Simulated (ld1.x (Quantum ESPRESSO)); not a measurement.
# A TM potential for Pm, from input to tests

Aim: build the potential from the settings below, then test how well it stands in for the atom: other configurations, scattering, ghost states and the plane-wave cutoff that it needs.

Program: ld1.x (Quantum ESPRESSO) 7.5. Reference atom: PBEsol, scalar-relativistic, spherical and spin-unpolarised. All values are calculated.

## (1) The atom and the settings

The settings as typed:

```
element                 : promethium (Pm, Z = 61)
type                    : norm-conserving Troullier–Martins (Kleinman–Bylander form)
frozen core             : [Xe]
valence charge          : 7
reference configuration : 4f5 5d0 6s2 6p0
partial waves           : 6s (bound): rc 4.05 bohr; 5d (bound, empty): rc 2.15 bohr; 4f (bound): rc 1.05 bohr; 6p (bound, empty): rc 4.00 bohr
local potential         : the p channel
core correction         : Bessel-smoothed model core, default radius (core density twice the valence density)
```

The outer shells as boxes (Hund's rule for the drawing; the calculation is spin-unpolarised):

```
[Xe] core
4f [↑ ][↑ ][↑ ][↑ ][↑ ][  ][  ]
5d [  ][  ][  ][  ][  ]
6s [↑↓]
6p [  ][  ][  ]
```

The nodes and maxima of the atom's own shells, from an earlier all-electron run, set the scale for the radii.

All-electron outer shells of the reference configuration (PBEsol, scalar-relativistic, ld1.x):

```json
{"shell": "5s", "level (eV)": "-41.90", "outermost node (bohr)": "0.70", "outermost maximum (bohr)": "1.29"}
{"shell": "5p", "level (eV)": "-22.68", "outermost node (bohr)": "0.75", "outermost maximum (bohr)": "1.46"}
{"shell": "6s", "level (eV)": "-3.56", "outermost node (bohr)": "1.73", "outermost maximum (bohr)": "3.72"}
{"shell": "4f", "level (eV)": "-2.19", "outermost node (bohr)": "–", "outermost maximum (bohr)": "0.64"}
{"shell": "5d", "level (eV)": "-1.82", "outermost node (bohr)": "0.86", "outermost maximum (bohr)": "2.20"}
{"shell": "6p", "level (eV)": "-1.20", "outermost node (bohr)": "2.09", "outermost maximum (bohr)": "4.96"}
```

## (2) The generation run

File Pm.in:

```
 &input
   title='Pm', zed=61., rel=1, dft='PBESOL', iswitch=3,
   config='[Xe] 4f5 5d0 6s2 6p0',
   nld=4, rlderiv=4.40, eminld=-2.0, emaxld=5.0, deld=0.02
 /
 &inputp
   pseudotype=2, tm=.true., lloc=1,
   nlcc=.true., new_core_ps=.true.,
   file_pseudopw='Pm.UPF', file_wfcaegen='ae.wfc', file_wfcncgen='nc.wfc', file_beta='beta', file_chi='chi'
 /
4
6S  1  0   2.00   0.00  4.05  4.05  0.0
5D  3  2   0.00   0.00  2.15  2.15  0.0
4F  4  3   5.00   0.00  1.05  1.05  0.0
6P  2  1   0.00   0.00  4.00  4.00  0.0
 &test
   configts(1)='4f5 5d0 6s2 6p0'
 /
```

Command:

```sh
$ ld1.x < Pm.in > Pm.out
```

The output, Pm.out (without the banner and most projector matrices):

```text
     Program LD1 v.7.5
     --------------------------- All-electron run ----------------------------

     Pm
     scalar relativistic calculation

     atomic number is 61.00
     dft =PBESOL   lsd =0 sic =0 latt =0  beta=0.20 tr2=1.0E-14
     Exchange-correlation= PBESOL
                           (   1   4  10   8   0   0   0)
     mesh =1259 r(mesh) = 100.89962 a.u. xmin = -7.00 dx = 0.01250
     1 Ry =  13.60569312 eV, c = 137.03599908

     n l     nl                  e(Ry)          e(Ha)          e(eV)
     1 0     1S 1( 2.00)     -3307.7980     -1653.8990    -45004.8849
     2 0     2S 1( 2.00)      -537.8279      -268.9140     -7317.5214
     2 1     2P 1( 6.00)      -480.3455      -240.1727     -6535.4329
     3 0     3S 1( 2.00)      -117.2656       -58.6328     -1595.4799
     3 1     3P 1( 6.00)       -99.2193       -49.6096     -1349.9467
     4 0     4S 1( 2.00)       -23.2987       -11.6493      -316.9948
     4 1     4P 1( 6.00)       -17.3763        -8.6882      -236.4169
     3 2     3D 1(10.00)       -74.4760       -37.2380     -1013.2979
     5 0     5S 1( 2.00)        -3.0796        -1.5398       -41.8998
     5 1     5P 1( 6.00)        -1.6672        -0.8336       -22.6827
     4 2     4D 1(10.00)        -9.0146        -4.5073      -122.6504
     4 3     4F 1( 5.00)        -0.1609        -0.0804        -2.1889
     5 2     5D 1( 0.00)        -0.1337        -0.0668        -1.8190
     6 0     6S 1( 2.00)        -0.2617        -0.1308        -3.5602
     6 1     6P 1( 0.00)        -0.0885        -0.0442        -1.2039

     final scf error:  3.7E-15 reached in  30 iterations

     Etot =  -20033.942865 Ry,  -10016.971433 Ha, -272575.678671 eV

     Ekin =   21368.025949 Ry,   10684.012974 Ha,  290726.803703 eV
     Encl =  -48721.619738 Ry,  -24360.809869 Ha, -662891.406605 eV
     Eh   =    7769.673259 Ry,    3884.836630 Ha,  105711.790028 eV
     Exc  =    -450.022336 Ry,    -225.011168 Ha,   -6122.865797 eV

     normalization and overlap integrals

     s(1S/1S) =  1.000000  <r> =   0.0232  <r2> =    0.0007  r(max) =   0.0148
     s(2S/2S) =  1.000000  <r> =   0.0990  <r2> =    0.0116  r(max) =   0.0843
     s(2P/2P) =  1.000000  <r> =   0.0871  <r2> =    0.0093  r(max) =   0.0673
     s(3S/3S) =  1.000000  <r> =   0.2606  <r2> =    0.0776  r(max) =   0.2379
     s(3P/3P) =  1.000000  <r> =   0.2589  <r2> =    0.0777  r(max) =   0.2350
     s(4S/4S) =  1.000000  <r> =   0.5930  <r2> =    0.3969  r(max) =   0.5497
     s(4P/4P) =  1.000000  <r> =   0.6280  <r2> =    0.4485  r(max) =   0.5779
     s(3D/3D) =  1.000000  <r> =   0.2363  <r2> =    0.0657  r(max) =   0.1924
     s(5S/5S) =  1.000000  <r> =   1.4399  <r2> =    2.3337  r(max) =   1.2861
     s(5P/5P) =  1.000000  <r> =   1.6938  <r2> =    3.2656  r(max) =   1.4574
     s(4D/4D) =  1.000000  <r> =   0.6885  <r2> =    0.5502  r(max) =   0.6000
     s(4F/4F) =  1.000000  <r> =   1.0681  <r2> =    1.6274  r(max) =   0.6387
     s(5D/5D) =  1.000000  <r> =   3.3122  <r2> =   13.7275  r(max) =   2.2015
     s(6S/6S) =  1.000000  <r> =   4.3556  <r2> =   21.5269  r(max) =   3.7215
     s(6P/6P) =  1.000000  <r> =   6.0311  <r2> =   41.8377  r(max) =   4.9611

     ------------------------ End of All-electron run ------------------------

     --------------------- Generating NC pseudopotential ---------------------

      Generating local pot.: lloc=1, matching radius rcloc =   4.0000

      Computing core charge for nlcc:

       r > 2.62 : true rho core
      Core charge pseudized with two Bessel functions
      Integrated core pseudo-charge :   8.51

      Wfc   6S  rcut= 4.011  Using Troullier-Martins method

      Wfc   5D  rcut= 2.147  Using Troullier-Martins method

      Wfc   4F  rcut= 1.040  Using Troullier-Martins method

     ------------------- End of pseudopotential generation -------------------

     [... the all-electron block is printed once more ...]


     Computing logarithmic derivative in   4.40568
     Computing logarithmic derivative in   4.40568
     Computing the partial wave expansion
     R is outside the sphere for l=    0 j= 0.00
       no projector for channel:   1
     R is outside the sphere for l=    2 j= 0.00
     R is outside the sphere for l=    3 j= 0.00

     ---------------------- Testing the pseudopotential ----------------------

     Pm
     scalar relativistic calculation

     atomic number is 61.00   valence charge is  7.00
     dft =PBESOL   lsd =0 sic =0 latt =0  beta=0.20 tr2=1.0E-14
     mesh =1259 r(mesh) = 100.89962 xmin = -7.00 dx = 0.01250

     n l     nl             e AE (Ry)        e PS (Ry)    De AE-PS (Ry)
     4 3     4F   1( 5.00)       -0.16088       -0.16078       -0.00011
     3 2     5D   1( 0.00)       -0.13369       -0.13369       -0.00000
     1 0     6S   1( 2.00)       -0.26167       -0.26167        0.00000
     2 1     6P   1( 0.00)       -0.08849       -0.08849        0.00000

     eps = 8.7E-15  iter =  8

     Etot =  -20033.942865 Ry,  -10016.971433 Ha, -272575.678671 eV
     Etotps =   -36.380646 Ry,     -18.190323 Ha,    -494.983906 eV

     Ekin =     130.272453 Ry,      65.136227 Ha,    1772.447019 eV
     Encl =     -48.448617 Ry,     -24.224309 Ha,    -659.177022 eV
     Ehrt =      28.203105 Ry,      14.101552 Ha,     383.722787 eV
     Ecxc =     -17.201572 Ry,      -8.600786 Ha,    -234.039310 eV
     (Ecc =      -7.973239 Ry,      -3.986620 Ha,    -108.481445 eV)
     Epseu=    -129.206014 Ry,     -64.603007 Ha,   -1757.937381 eV

     ---------------------- End of pseudopotential test ----------------------
```

Wall time 2.1 s (1 thread of Neoverse-V1, shared host). (Generation and the later configuration tests together.)

All-electron and pseudo partial waves u(r) = r·R(r), from the program's wave files:

| r (bohr) | 6s AE | 6s PS |
| --- | --- | --- |
| 0.202 | -0.1030 | 0.0131 |
| 0.405 | 0.1332 | 0.0271 |
| 0.607 | 0.0760 | 0.0424 |
| 0.810 | -0.1188 | 0.0600 |
| 1.012 | -0.2329 | 0.0807 |
| 1.215 | -0.2394 | 0.1055 |
| 1.418 | -0.1712 | 0.1353 |
| 1.620 | -0.0659 | 0.1705 |
| 1.822 | 0.0502 | 0.2115 |
| 2.025 | 0.1619 | 0.2581 |
| 2.228 | 0.2605 | 0.3087 |
| 2.430 | 0.3424 | 0.3604 |
| 2.632 | 0.4078 | 0.4103 |
| 2.835 | 0.4581 | 0.4551 |
| 3.037 | 0.4947 | 0.4915 |
| 3.240 | 0.5199 | 0.5181 |
| 3.442 | 0.5349 | 0.5343 |
| 3.645 | 0.5414 | 0.5413 |
| 3.847 | 0.5408 | 0.5408 |
| 4.050 | 0.5341 | 0.5341 |
| 4.252 | 0.5226 | 0.5226 |
| 4.455 | 0.5071 | 0.5071 |
| 4.658 | 0.4886 | 0.4886 |
| 4.860 | 0.4678 | 0.4678 |
| 5.062 | 0.4453 | 0.4453 |
| 5.265 | 0.4217 | 0.4217 |

(Part 1 of 2 ends here.)
